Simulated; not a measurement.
**YPt: one candidate of a structure search**

Aim: relax a trial structure of YPt and see where it ends.

Method: DFT PBE, scalar-relativistic, plane waves, PAW.

### Step 1. The structure to begin with

It takes space group F-43m (No. 216, cubic). Conventional cell: a = 5.797 Å, b = 5.797 Å, c = 5.797 Å, α = 90.00°, β = 90.00°, γ = 90.00°. Around Y (site symmetry -43m) lie 4 Pt at 2.51 Å. Pt (site symmetry -43m) has 4 Y at 2.51 Å as nearest neighbours.

Structure file:

```cif
data_structure
_symmetry_space_group_name_H-M 'F-43m'
_symmetry_Int_Tables_number 216
_cell_length_a 5.7975
_cell_length_b 5.7975
_cell_length_c 5.7975
_cell_angle_alpha 90.000
_cell_angle_beta 90.000
_cell_angle_gamma 90.000
_cell_volume 194.86
loop_
_atom_site_label
_atom_site_type_symbol
_atom_site_symmetry_multiplicity
_atom_site_Wyckoff_symbol
_atom_site_fract_x
_atom_site_fract_y
_atom_site_fract_z
_atom_site_occupancy
Y1 Y 4 c 0.25000 0.25000 0.25000 1
Pt1 Pt 4 a 0.00000 0.00000 0.00000 1
```

The cell is invented: species swapped into a database cell of InSb (F-43m, No. 216), with Pt on the In sites and Y on the Sb sites. Lengths come from tabulated atomic sizes and are only a guess.

### Step 2. Probe: one point on a coarse mesh

File input.yaml:

```yaml
crystal:
  lattice:
    - [0.0, 2.89873705, 2.89873705]
    - [2.89873705, 0.0, 2.89873705]
    - [2.89873705, 2.89873705, 0.0]
  atoms:
    - { symbol: "Y", position: [0.75, 0.75, 0.75] }
    - { symbol: Pt, position: [0.0, 0.0, 0.0] }
basis:
  ecutwfc: 420
kpoints:
  mp_grid: { grid: [6, 6, 6] }
hamiltonian:
  xc: pbe
scf:
  occupations: { method: gaussian, width: 0.1 }
  lower_state_search: "off"
output:
  forces: true
  stress: true
  eigenvalues: true
```

Run with:

```
$ dft run input.yaml --threads 1 --pin off --max-ram 2048MiB --backend cpu --events-out ev --progress --plain --runs-dir out
```

Standard output, cut to the lines that bear on the results:

```text
[...]
SCF converged after 7 iterations
Free energy (F): -16371.589040 eV
[...]
E sigma→0 (E₀):  -16371.578079 eV
Entropy (-TS):   -0.021922 eV (-10.961 meV/atom)
Fermi energy:    13.114487 eV
[...]
--- Forces (eV/Å), atoms counted from 1 ---
  atom   1  Y     -0.00000000     0.00000000    -0.00000000
  atom   2  Pt     0.00000000    -0.00000000    -0.00000000
[...]
--- Stress (GPa, compression-positive) ---
       27.745677      -0.000000       0.000000
        0.000000      27.745677      -0.000000
        0.000000      -0.000000      27.745677
  P = ⅓ Tr σ = 27.7457 GPa (277.457 kbar)
--- Band table (eV; the first three rows and the last of 16) ---
  k-point 0: bands = ["-85.3152", "-39.6417", "-39.6417", "-39.6417", "-28.8770", "-9.0714", "-9.0714", "-9.0714", "7.1471", "9.0851", "9.0851", "9.8746", "9.8746", "9.8746", "14.6087", "14.6087", "14.6087", "18.4550", "18.4550"]
[...]
```

It took 1.5 s on 1 thread of Arm Neoverse V1, shared host; peak memory 0.3 GiB.

From the probe: pressure 27.7 GPa, largest force 0.00 eV/Å, gap on this mesh none (metal). A guess like this is first relaxed loosely on the coarse mesh.

### Step 3. Rough relaxation on the coarse mesh

Edit input.yaml of step 2 so:

```diff
@@ -21 +21,6 @@
   eigenvalues: true
+relax:
+  adjacent_minimum: "off"
+  f_tol: 0.04
+  max_steps: 70
+  cell: { stress_tol: 0.4 }
```

Run with:

```
$ dft run input.yaml --threads 1 --pin off --max-ram 2048MiB --backend cpu --events-out ev --progress --plain --runs-dir out
```

Standard output:

```text
Warning: RAYON_NUM_THREADS=1 ignored (pool sized by the plan → 1); use --threads N
Engine: dft, aarch64-unknown-linux-gnu
Pseudopotentials: kind: paw
Pseudopotential: Y, paw, valence charge 11, recommended cutoff 420 eV (normal), Y.paw
Pseudopotential: Pt, paw, valence charge 18, recommended cutoff 420 eV (normal), Pt.paw
Functional definition: PBE
  parameter kappa = 0.804
  parameter beta = 0.06672455060314922
  exchange = pbe_x(kappa = kappa, mu = beta*pi^2/3)
  correlation = pbe_c(beta = beta)
Crystal: 2 atoms, lattice volume = 48.714 Å³
Basis set: ecut = 420 eV, 941 PW (Γ), exchange–correlation on 60×60×60 points (8 copies of the dense FFT grid, shifted against one another)
Bands: 19, of which v1, the nominal top of the filled ones, is band 15 counted from 1 (14 counted from 0)
Symmetry: 24 space group operations
Space group: F-43m (ITA 216), of the structure as read, at distance tolerance 3.7e-5 Å
k-points: 16 of 216 (time reversal used)
Non-local potential: Y, projectors of the file, l = 0: 3, l = 1: 2, l = 2: 2, l = 3: 1
Non-local potential: Pt, projectors of the file, l = 0: 3, l = 1: 2, l = 2: 2, l = 3: 1
PAW form: soft (Blöchl's): semilocal exchange-correlation on the pseudo side does not see the compensation charge
PAW one-centre angular grid: Y, 590 points (default); XC on 64 Gauss nodes
PAW one-centre angular grid: Pt, 590 points (default); XC on 64 Gauss nodes
Initial density: superposition of atomic densities (neutral atoms: chi_scale 0, normalization atom), corrected by the library's trained network
Initial wavefunctions: pseudopotential atomic-orbital guess
Functional: x = pbe(κ = 0.804, μ = 0.2195149727645171), c = pbe(β = 0.06672455060314922)
SCF iter   1: F=—  HF=-16371.588024 eV  |F-HF|=—  |Δ(HF+E_count)|=         —  Δρ=4.04e-3  dr2=8.09e-3  ethr=1.77e-3  ⟨swp⟩=5.7  Hψ=1300  notcnv=0
preconditioner: auto → Kerker (q_TF=auto, 2.502 Å⁻¹)  [metal: Δε(μ)=0.033 eV  Ē_g=12.427 eV  σ=0.100 eV  W_gap=0.18  n_scr=14 (ndim 8)  ℏωp=23.2 eV  f_vac=0.000  D(μ)=4.35/eV (n_scr^D=58)]
SCF iter   2: F=—  HF=-16371.589610 eV  |F-HF|=—  |Δ(HF+E_count)|=   1.59e-3  Δρ=2.50e-3  dr2=4.05e-3  ethr=2.79e-5  ⟨swp⟩=1.7  Hψ=468  notcnv=0
SCF iter   3: F=—  HF=-16371.589063 eV  |F-HF|=—  |Δ(HF+E_count)|=   5.47e-4  Δρ=1.06e-3  dr2=7.40e-4  ethr=1.40e-5  ⟨swp⟩=2.0  Hψ=407  notcnv=0
SCF iter   4: F=—  HF=-16371.589014 eV  |F-HF|=—  |Δ(HF+E_count)|=   4.98e-5  Δρ=4.68e-4  dr2=1.31e-4  ethr=2.55e-6  ⟨swp⟩=2.1  Hψ=390  notcnv=0
SCF iter   5: F=—  HF=-16371.589046 eV  |F-HF|=—  |Δ(HF+E_count)|=   3.19e-5  Δρ=1.29e-4  dr2=9.05e-6  ethr=4.51e-7  ⟨swp⟩=2.1  Hψ=409  notcnv=0
SCF iter   6: F=—  HF=-16371.589040 eV  |F-HF|=—  |Δ(HF+E_count)|=   5.60e-6  Δρ=2.99e-5  dr2=7.20e-7  ethr=3.12e-8  ⟨swp⟩=2.0  Hψ=405  notcnv=0
SCF iter   7: F=-16371.589040 eV  HF=-16371.589040 eV  |F-HF|=5.30e-9  |Δ(HF+E_count)|=   1.10e-7  Δρ=7.11e-6  dr2=4.84e-8  ethr=3.45e-10  ⟨swp⟩=3.7  Hψ=1098  notcnv=0
SCF 1 converged in 7 iterations: F = -16371.589040 eV  dr2 = 4.84e-8
relax step   1: F+E_penalty+E_count = -16371.58904006 eV  Δ(F+E_penalty+E_count) = +0.000e0 eV  max|allowed force component| = 2.035e-16 eV/Å  Δτ_max = 0.0000 Å  P = +27.746 GPa  Ω = 48.714 Å³  (7 SCF iters, dr2 threshold 1.00e-7 eV, accepted)
Crystal: 2 atoms, lattice volume = 56.192 Å³
Basis set: ecut = 420 eV, 1067 PW (Γ), exchange–correlation on 60×60×60 points (8 copies of the dense FFT grid, shifted against one another)
Initial density: handed on by an earlier stage of this run
Initial wavefunctions: those handed on with the density
iter 1 solved again at ethr=7.13e-4 eV; its pass at ethr=3.10e-3 eV (dr2=2.07e-1 eV) is discarded
SCF iter   1: F=—  HF=-16372.473281 eV  |F-HF|=—  |Δ(HF+E_count)|=         —  Δρ=1.42e-2  dr2=2.09e-1  ethr=7.13e-4  ⟨swp⟩=1.0  Hψ=1845  notcnv=0
preconditioner: auto → Kerker (q_TF=auto, 2.443 Å⁻¹)  [metal: Δε(μ)=0.057 eV  Ē_g=6.032 eV  σ=0.100 eV  W_gap=0.31  n_scr=14 (ndim 8)  ℏωp=17.9 eV  f_vac=0.002  D(μ)=3.57/eV (n_scr^D=26)]
SCF iter   2: F=—  HF=-16372.430833 eV  |F-HF|=—  |Δ(HF+E_count)|=   4.24e-2  Δρ=5.91e-3  dr2=2.37e-2  ethr=7.13e-4  ⟨swp⟩=2.0  Hψ=456  notcnv=0
SCF iter   3: F=—  HF=-16372.426019 eV  |F-HF|=—  |Δ(HF+E_count)|=   4.81e-3  Δρ=2.73e-3  dr2=6.07e-3  ethr=8.16e-5  ⟨swp⟩=1.2  Hψ=416  notcnv=0
SCF iter   4: F=—  HF=-16372.424457 eV  |F-HF|=—  |Δ(HF+E_count)|=   1.56e-3  Δρ=6.38e-4  dr2=4.32e-4  ethr=2.09e-5  ⟨swp⟩=2.4  Hψ=459  notcnv=0
SCF iter   5: F=—  HF=-16372.424480 eV  |F-HF|=—  |Δ(HF+E_count)|=   2.31e-5  Δρ=1.55e-4  dr2=1.90e-5  ethr=1.49e-6  ⟨swp⟩=2.7  Hψ=443  notcnv=0
SCF iter   6: F=—  HF=-16372.424487 eV  |F-HF|=—  |Δ(HF+E_count)|=   6.17e-6  Δρ=5.71e-5  dr2=2.29e-6  ethr=6.57e-8  ⟨swp⟩=2.2  Hψ=443  notcnv=0
SCF iter   7: F=-16372.424487 eV  HF=-16372.424487 eV  |F-HF|=6.80e-8  |Δ(HF+E_count)|=   5.82e-7  Δρ=1.49e-5  dr2=1.48e-7  ethr=6.90e-10  ⟨swp⟩=3.8  Hψ=1262  notcnv=0
SCF 2 converged in 7 iterations: F = -16372.424487 eV  dr2 = 1.48e-7
relax step   2: F+E_penalty+E_count = -16372.42448702 eV  Δ(F+E_penalty+E_count) = -8.354e-1 eV  max|allowed force component| = 2.105e-16 eV/Å  Δτ_max = 0.0000 Å  P = +9.971 GPa  Ω = 56.192 Å³  energy of the carried Pulay correction = -1.308e-3 eV  (7 SCF iters, dr2 threshold 2.00e-7 eV, accepted)
Crystal: 2 atoms, lattice volume = 61.471 Å³
Basis set: ecut = 420 eV, 1243 PW (Γ), exchange–correlation on 60×60×60 points (8 copies of the dense FFT grid, shifted against one another)
iter 1 solved again at ethr=3.20e-4 eV; its pass at ethr=3.10e-3 eV (dr2=9.28e-2 eV) is discarded
SCF iter   1: F=—  HF=-16372.642876 eV  |F-HF|=—  |Δ(HF+E_count)|=         —  Δρ=9.07e-3  dr2=9.69e-2  ethr=3.20e-4  ⟨swp⟩=1.0  Hψ=1620  notcnv=0
preconditioner: auto → Kerker (q_TF=auto, 2.407 Å⁻¹)  [metal: Δε(μ)=0.060 eV  Ē_g=5.537 eV  σ=0.100 eV  W_gap=0.33  n_scr=14 (ndim 8)  ℏωp=17.1 eV  f_vac=0.003  D(μ)=3.37/eV (n_scr^D=26)]
SCF iter   2: F=—  HF=-16372.623677 eV  |F-HF|=—  |Δ(HF+E_count)|=   1.92e-2  Δρ=3.42e-3  dr2=8.28e-3  ethr=3.20e-4  ⟨swp⟩=2.0  Hψ=425  notcnv=0
SCF iter   3: F=—  HF=-16372.622125 eV  |F-HF|=—  |Δ(HF+E_count)|=   1.55e-3  Δρ=1.72e-3  dr2=2.52e-3  ethr=2.86e-5  ⟨swp⟩=1.4  Hψ=317  notcnv=0
SCF iter   4: F=—  HF=-16372.621459 eV  |F-HF|=—  |Δ(HF+E_count)|=   6.66e-4  Δρ=3.90e-4  dr2=1.72e-4  ethr=8.69e-6  ⟨swp⟩=2.4  Hψ=457  notcnv=0
SCF iter   5: F=—  HF=-16372.621468 eV  |F-HF|=—  |Δ(HF+E_count)|=   8.55e-6  Δρ=9.75e-5  dr2=1.23e-5  ethr=5.95e-7  ⟨swp⟩=2.6  Hψ=447  notcnv=0
SCF iter   6: F=—  HF=-16372.621472 eV  |F-HF|=—  |Δ(HF+E_count)|=   4.31e-6  Δρ=2.72e-5  dr2=4.47e-7  ethr=4.26e-8  ⟨swp⟩=2.0  Hψ=410  notcnv=0
SCF iter   7: F=-16372.621473 eV  HF=-16372.621472 eV  |F-HF|=1.79e-8  |Δ(HF+E_count)|=   4.90e-7  Δρ=5.04e-6  dr2=1.40e-8  ethr=6.90e-10  ⟨swp⟩=5.0  Hψ=1209  notcnv=0
SCF 3 converged in 7 iterations: F = -16372.621473 eV  dr2 = 1.40e-8
relax step   3: F+E_penalty+E_count = -16372.62147251 eV  Δ(F+E_penalty+E_count) = -1.970e-1 eV  max|allowed force component| = 1.503e-16 eV/Å  Δτ_max = 0.0000 Å  P = +2.529 GPa  Ω = 61.471 Å³  energy of the carried Pulay correction = -2.125e-3 eV  (7 SCF iters, dr2 threshold 2.00e-7 eV, accepted)
Crystal: 2 atoms, lattice volume = 63.496 Å³
iter 1 solved again at ethr=4.12e-5 eV; its pass at ethr=3.10e-3 eV (dr2=1.20e-2 eV) is discarded
SCF iter   1: F=—  HF=-16372.641927 eV  |F-HF|=—  |Δ(HF+E_count)|=         —  Δρ=3.32e-3  dr2=1.35e-2  ethr=4.12e-5  ⟨swp⟩=1.1  Hψ=1580  notcnv=0
preconditioner: auto → Kerker (q_TF=auto, 2.394 Å⁻¹)  [metal: Δε(μ)=0.056 eV  Ē_g=5.287 eV  σ=0.100 eV  W_gap=0.31  n_scr=14 (ndim 8)  ℏωp=16.8 eV  f_vac=0.001  D(μ)=3.45/eV (n_scr^D=26)]
SCF iter   2: F=—  HF=-16372.639328 eV  |F-HF|=—  |Δ(HF+E_count)|=   2.60e-3  Δρ=1.20e-3  dr2=9.73e-4  ethr=4.12e-5  ⟨swp⟩=2.0  Hψ=385  notcnv=0
SCF iter   3: F=—  HF=-16372.639153 eV  |F-HF|=—  |Δ(HF+E_count)|=   1.75e-4  Δρ=6.16e-4  dr2=3.26e-4  ethr=3.36e-6  ⟨swp⟩=1.3  Hψ=309  notcnv=0
SCF iter   4: F=—  HF=-16372.639063 eV  |F-HF|=—  |Δ(HF+E_count)|=   8.93e-5  Δρ=1.35e-4  dr2=2.22e-5  ethr=1.12e-6  ⟨swp⟩=2.3  Hψ=455  notcnv=0
SCF iter   5: F=—  HF=-16372.639058 eV  |F-HF|=—  |Δ(HF+E_count)|=   4.99e-6  Δρ=3.45e-5  dr2=1.65e-6  ethr=7.67e-8  ⟨swp⟩=2.6  Hψ=445  notcnv=0
SCF iter   6: F=-16372.639059 eV  HF=-16372.639059 eV  |F-HF|=6.35e-8  |Δ(HF+E_count)|=   5.80e-7  Δρ=9.47e-6  dr2=5.94e-8  ethr=6.90e-10  ⟨swp⟩=5.8  Hψ=1236  notcnv=0
SCF 4 converged in 6 iterations: F = -16372.639059 eV  dr2 = 5.94e-8
relax step   4: F+E_penalty+E_count = -16372.63905900 eV  Δ(F+E_penalty+E_count) = -1.759e-2 eV  max|allowed force component| = 1.156e-16 eV/Å  Δτ_max = 0.0000 Å  P = +0.350 GPa  Ω = 63.496 Å³  energy of the carried Pulay correction = -2.419e-3 eV  (6 SCF iters, dr2 threshold 2.00e-7 eV, accepted)
Initial wavefunctions: pseudopotential atomic-orbital guess (no wavefunctions were taken with the density)
iter 1 solved again at ethr=4.76e-7 eV; its pass at ethr=3.10e-3 eV (dr2=1.38e-4 eV) is discarded
SCF iter   1: F=—  HF=-16372.642801 eV  |F-HF|=—  |Δ(HF+E_count)|=         —  Δρ=6.91e-4  dr2=2.79e-5  ethr=4.76e-7  ⟨swp⟩=3.0  Hψ=2064  notcnv=0
preconditioner: auto → Kerker (q_TF=auto, 2.394 Å⁻¹)  [metal: Δε(μ)=0.052 eV  Ē_g=5.226 eV  σ=0.100 eV  W_gap=0.29  n_scr=14 (ndim 8)  ℏωp=16.8 eV  f_vac=0.000  D(μ)=3.55/eV (n_scr^D=26)]
SCF iter   2: F=—  HF=-16372.644329 eV  |F-HF|=—  |Δ(HF+E_count)|=   1.53e-3  Δρ=3.52e-4  dr2=6.28e-6  ethr=9.63e-8  ⟨swp⟩=2.0  Hψ=410  notcnv=0
SCF iter   3: F=—  HF=-16372.644827 eV  |F-HF|=—  |Δ(HF+E_count)|=   4.98e-4  Δρ=8.33e-5  dr2=5.89e-7  ethr=2.17e-8  ⟨swp⟩=2.0  Hψ=410  notcnv=0
SCF iter   4: F=—  HF=-16372.644852 eV  |F-HF|=—  |Δ(HF+E_count)|=   2.48e-5  Δρ=5.69e-6  dr2=1.69e-8  ethr=2.03e-9  ⟨swp⟩=2.1  Hψ=424  notcnv=0
SCF iter   5: F=—  HF=-16372.644852 eV  |F-HF|=—  |Δ(HF+E_count)|=   4.62e-8  Δρ=1.53e-6  dr2=3.41e-9  ethr=5.82e-11  ⟨swp⟩=2.0  Hψ=408  notcnv=0
SCF iter   6: F=-16372.644852 eV  HF=-16372.644852 eV  |F-HF|=5.46e-11  |Δ(HF+E_count)|=  8.80e-10  Δρ=8.22e-7  dr2=1.02e-9  ethr=4.41e-12  ⟨swp⟩=4.0  Hψ=936  notcnv=0
SCF 5 converged in 6 iterations: F = -16372.644852 eV  dr2 = 1.02e-9
relax step   5: F+E_penalty+E_count = -16372.64485226 eV  Δ(F+E_penalty+E_count) = -5.793e-3 eV  max|allowed force component| = 1.133e-16 eV/Å  Δτ_max = 0.0000 Å  P = +0.573 GPa  Ω = 63.496 Å³  stress off target by 5.73e-1 GPa  SCF on the basis re-selected at this cell (its energy is not comparable with the rows above)  (6 SCF iters)
basis re-selected at this cell: Δ(F+E_penalty+E_count) = -5.793e-3 eV, ΔP = +0.223 GPa vs the last step (what re-selecting the basis moved, of the pressure what is left beyond the Pulay correction that the steps carried, after the strain that the cell walked since its last selection, with what the two solves' SCF thresholds leave and, on support functions, any second-order correction that the steps lacked; it is no measure of the basis error at this ecutwfc). This SCF's stress stands 5.73e-1 GPa from its target on what of the cell is left free (relax.cell.stress_tol is 4.00e-1 GPa) and its largest allowed force component is 1.13e-16 eV/Å (relax.f_tol is 4.00e-2 eV/Å): not within both, so this SCF does not close the relaxation
Crystal: 2 atoms, lattice volume = 64.080 Å³
iter 1 solved again at ethr=2.90e-6 eV; its pass at ethr=3.10e-3 eV (dr2=8.41e-4 eV) is discarded
SCF iter   1: F=—  HF=-16372.646108 eV  |F-HF|=—  |Δ(HF+E_count)|=         —  Δρ=9.40e-4  dr2=1.11e-3  ethr=2.90e-6  ⟨swp⟩=2.4  Hψ=1555  notcnv=0
preconditioner: auto → Kerker (q_TF=auto, 2.391 Å⁻¹)  [metal: Δε(μ)=0.054 eV  Ē_g=5.203 eV  σ=0.100 eV  W_gap=0.30  n_scr=14 (ndim 8)  ℏωp=16.7 eV  f_vac=0.001  D(μ)=3.50/eV (n_scr^D=26)]
SCF iter   2: F=—  HF=-16372.645899 eV  |F-HF|=—  |Δ(HF+E_count)|=   2.08e-4  Δρ=3.31e-4  dr2=7.33e-5  ethr=2.90e-6  ⟨swp⟩=2.0  Hψ=406  notcnv=0
SCF iter   3: F=—  HF=-16372.645892 eV  |F-HF|=—  |Δ(HF+E_count)|=   7.80e-6  Δρ=1.68e-4  dr2=2.59e-5  ethr=2.53e-7  ⟨swp⟩=1.4  Hψ=350  notcnv=0
SCF iter   4: F=—  HF=-16372.645884 eV  |F-HF|=—  |Δ(HF+E_count)|=   7.18e-6  Δρ=3.60e-5  dr2=1.93e-6  ethr=8.94e-8  ⟨swp⟩=2.2  Hψ=438  notcnv=0
SCF iter   5: F=-16372.645884 eV  HF=-16372.645884 eV  |F-HF|=6.15e-9  |Δ(HF+E_count)|=   5.00e-8  Δρ=1.62e-5  dr2=1.55e-7  ethr=6.90e-10  ⟨swp⟩=3.0  Hψ=1199  notcnv=0
SCF 6 converged in 5 iterations: F = -16372.645884 eV  dr2 = 1.55e-7
relax step   6: F+E_penalty+E_count = -16372.64588435 eV  Δ(F+E_penalty+E_count) = -1.032e-3 eV  max|allowed force component| = 9.714e-17 eV/Å  Δτ_max = 0.0000 Å  P = +0.035 GPa  Ω = 64.080 Å³  energy of the carried Pulay correction = -6.859e-5 eV  (5 SCF iters, dr2 threshold 2.00e-7 eV, accepted)
Basis set: ecut = 420 eV, 1243 PW (Γ), exchange–correlation on 64×64×64 points (8 copies of the dense FFT grid, shifted against one another)
iter 1 solved again at ethr=3.09e-7 eV; its pass at ethr=3.10e-3 eV (dr2=8.96e-5 eV) is discarded
SCF iter   1: F=—  HF=-16372.645946 eV  |F-HF|=—  |Δ(HF+E_count)|=         —  Δρ=1.95e-5  dr2=1.43e-7  ethr=3.09e-7  ⟨swp⟩=3.0  Hψ=2061  notcnv=0
preconditioner: auto → Kerker (q_TF=auto, 2.391 Å⁻¹)  [metal: Δε(μ)=0.053 eV  Ē_g=5.186 eV  σ=0.100 eV  W_gap=0.29  n_scr=14 (ndim 8)  ℏωp=16.7 eV  f_vac=0.000  D(μ)=3.52/eV (n_scr^D=26)]
SCF iter   2: F=—  HF=-16372.645951 eV  |F-HF|=—  |Δ(HF+E_count)|=   5.21e-6  Δρ=1.02e-5  dr2=6.00e-8  ethr=4.92e-10  ⟨swp⟩=2.0  Hψ=451  notcnv=0
SCF iter   3: F=—  HF=-16372.645951 eV  |F-HF|=—  |Δ(HF+E_count)|=   2.65e-8  Δρ=4.30e-6  dr2=1.80e-8  ethr=2.07e-10  ⟨swp⟩=1.9  Hψ=353  notcnv=0
SCF iter   4: F=—  HF=-16372.645951 eV  |F-HF|=—  |Δ(HF+E_count)|=   9.19e-9  Δρ=1.37e-6  dr2=1.67e-9  ethr=6.22e-11  ⟨swp⟩=2.3  Hψ=408  notcnv=0
SCF iter   5: F=-16372.645951 eV  HF=-16372.645951 eV  |F-HF|=3.46e-11  |Δ(HF+E_count)|=  4.06e-10  Δρ=2.40e-7  dr2=5.63e-11  ethr=4.41e-12  ⟨swp⟩=4.0  Hψ=941  notcnv=0
SCF 7 converged in 5 iterations: F = -16372.645951 eV  dr2 = 5.63e-11
relax step   7: F+E_penalty+E_count = -16372.64595092 eV  Δ(F+E_penalty+E_count) = -6.657e-5 eV  max|allowed force component| = 1.087e-16 eV/Å  Δτ_max = 0.0000 Å  P = +0.033 GPa  Ω = 64.080 Å³  stress off target by 3.34e-2 GPa  SCF on the basis re-selected at this cell (its energy is not comparable with the rows above)  (5 SCF iters)
basis re-selected at this cell: Δ(F+E_penalty+E_count) = -6.657e-5 eV, ΔP = -0.002 GPa vs the last step (what re-selecting the basis moved, of the pressure what is left beyond the Pulay correction that the steps carried, after the strain that the cell walked since its last selection, with what the two solves' SCF thresholds leave and, on support functions, any second-order correction that the steps lacked; it is no measure of the basis error at this ecutwfc). The dense FFT grid was sized anew with the basis: this SCF ran on 32×32×32 points, the steps before it on 30×30×30, so part of this shift can come from that change (see relax.cell in the input reference). This SCF's stress stands 3.34e-2 GPa from its target on what of the cell is left free (relax.cell.stress_tol is 4.00e-1 GPa) and its largest allowed force component is 1.09e-16 eV/Å (relax.f_tol is 4.00e-2 eV/Å): within both
SCF converged after 5 iterations
Free energy (F): -16372.645951 eV
Harris-Foulkes:  -16372.645951 eV  (|F-HF|=3.46e-11)
Internal energy: -16372.628327 eV  (E = F + TS)
E sigma→0 (E₀):  -16372.637139 eV
Entropy (-TS):   -0.017624 eV (-8.812 meV/atom)
Fermi energy:    9.151130 eV
--- Per-component energies (eV) ---
  E_band       = -499.753689
  E_kinetic    = 946.160842
  E_local      = -3512.897904  (includes V_loc(G=0)·N_el)
  E_nonlocal   = 251.003702
  E_hartree    = 1331.869598
  E_xc         = -435.175305
  E_vxc        = -501.693012  (∫ρ·V_xc dr)
  E_paw        = -12281.154131  (= ΣΔE_a)
  E_vpaw       = -346.066470  (= ΣTr[D̂ρ^β])
  E_aug_tail   = 0.000186  (compensation charges beyond the density's cutoff)
  E_ewald      = -2672.435315
  E_smearing   = -0.017624  (= −TS)
  E_closure    = -0.000000  (closes the sum)
  Σ components = -16372.645951   (vs F -16372.645951, Δ=0.00e0)
--- Forces (eV/Å), atoms counted from 1 ---
  atom   1  Y     -0.00000000    -0.00000000     0.00000000
  atom   2  Pt     0.00000000     0.00000000     0.00000000
  max |Σ_I F_I| component: 1.34e-16 eV/Å
--- Stress (GPa, compression-positive) ---
        0.033366       0.000000       0.000000
        0.000000       0.033366       0.000000
        0.000000       0.000000       0.033366
  P = ⅓ Tr σ = 0.0334 GPa (0.334 kbar)
--- Band table (eV; the first three rows and the last of 16) ---
  k-point 0: bands = ["-88.6517", "-42.9149", "-42.9149", "-42.9149", "-33.5536", "-13.5680", "-13.5680", "-13.5680", "3.9898", "6.1882", "6.1882", "6.4640", "6.4640", "6.4640", "10.4883", "10.4883", "10.4883", "13.2088", "13.2088"]
  k-point 1: bands = ["-88.6517", "-42.9155", "-42.9150", "-42.9150", "-33.5519", "-13.5802", "-13.5682", "-13.5682", "4.3438", "6.1237", "6.1237", "6.4122", "6.5487", "6.5487", "9.8868", "10.6124", "10.6124", "13.0876", "13.0876"]
  k-point 2: bands = ["-88.6516", "-42.9165", "-42.9151", "-42.9151", "-33.5485", "-13.6043", "-13.5687", "-13.5687", "5.1822", "6.1524", "6.1524", "6.3390", "6.5351", "6.5351", "8.9843", "10.8758", "10.8758", "13.0136", "13.0136"]
  k-point 15: bands = ["-88.6516", "-42.9173", "-42.9155", "-42.9154", "-33.5446", "-13.6139", "-13.5833", "-13.5727", "5.8432", "5.8492", "6.3590", "6.4883", "6.6961", "6.7730", "9.0676", "10.7296", "11.4189", "12.7280", "13.0778"]
--- Relaxed structure (5 steps of the walk, 5 accepted, 2 SCFs on fresh bases) ---
  F+E_penalty+E_count = -16372.64595092 eV   max|allowed force component| = 1.087e-16 eV/Å   (the final SCF, on the basis selected at the relaxed cell)
  cell:  # Å, volume = 64.0798 Å³
    - [-7.741220745524105e-33, 3.1761217713394103, 3.1761217713394103]
    - [3.1761217713394103, -5.730421308571996e-33, 3.1761217713394103]
    - [3.1761217713394103, 3.1761217713394103, -9.348135424626858e-33]
  atoms:
    - { symbol: Y, position: [0.7500000000000001, 0.7500000000000001, 0.7500000000000001] }
    - { symbol: Pt, position: [-5.149124191516813e-34, 3.0451809734776845e-34, 1.467223559948339e-33] }
```

Run time: 13 s. Hardware: 1 thread of Arm Neoverse V1, shared host; peak memory 0.33 GiB.

The steps of the relaxation:

| step | energy from step 1 (eV/cell) | largest force component (eV/Å) | pressure (GPa) | volume (Å³) |
| --- | --- | --- | --- | --- |
| 1 | 0.0000 | 0.0000 | 27.75 | 48.71 |
| 2 | -0.8354 | 0.0000 | 9.97 | 56.19 |
| 3 | -1.0324 | 0.0000 | 2.53 | 61.47 |
| 4 | -1.0500 | 0.0000 | 0.35 | 63.50 |
| 5 | -1.0558 | 0.0000 | 0.57 | 63.50 |
| 6 | -1.0568 | 0.0000 | 0.04 | 64.08 |
| 7 | -1.0569 | 0.0000 | 0.03 | 64.08 |

Step 1 is the start. Steps 5, 7 each repeat the geometry before them on a plane-wave basis chosen anew, so the energy can jump there without any move.

Lengths and angles in the start's conventional setting:

|  | before | after | change |
| --- | --- | --- | --- |
| a (Å) | 5.797 | 6.352 | +9.6 % |
| b (Å) | 5.797 | 6.352 | +9.6 % |
| c (Å) | 5.797 | 6.352 | +9.6 % |
| volume (Å³/atom) | 24.36 | 32.04 | +31.5 % |
| shortest distance (Å) | 2.510 | 2.751 | +9.6 % |
| space group (0.01 Å) | F-43m | F-43m | same |

The run keeps the 24 symmetry operations of the start, so it could not have lowered the symmetry.

(Continued in part 2 of 2.)
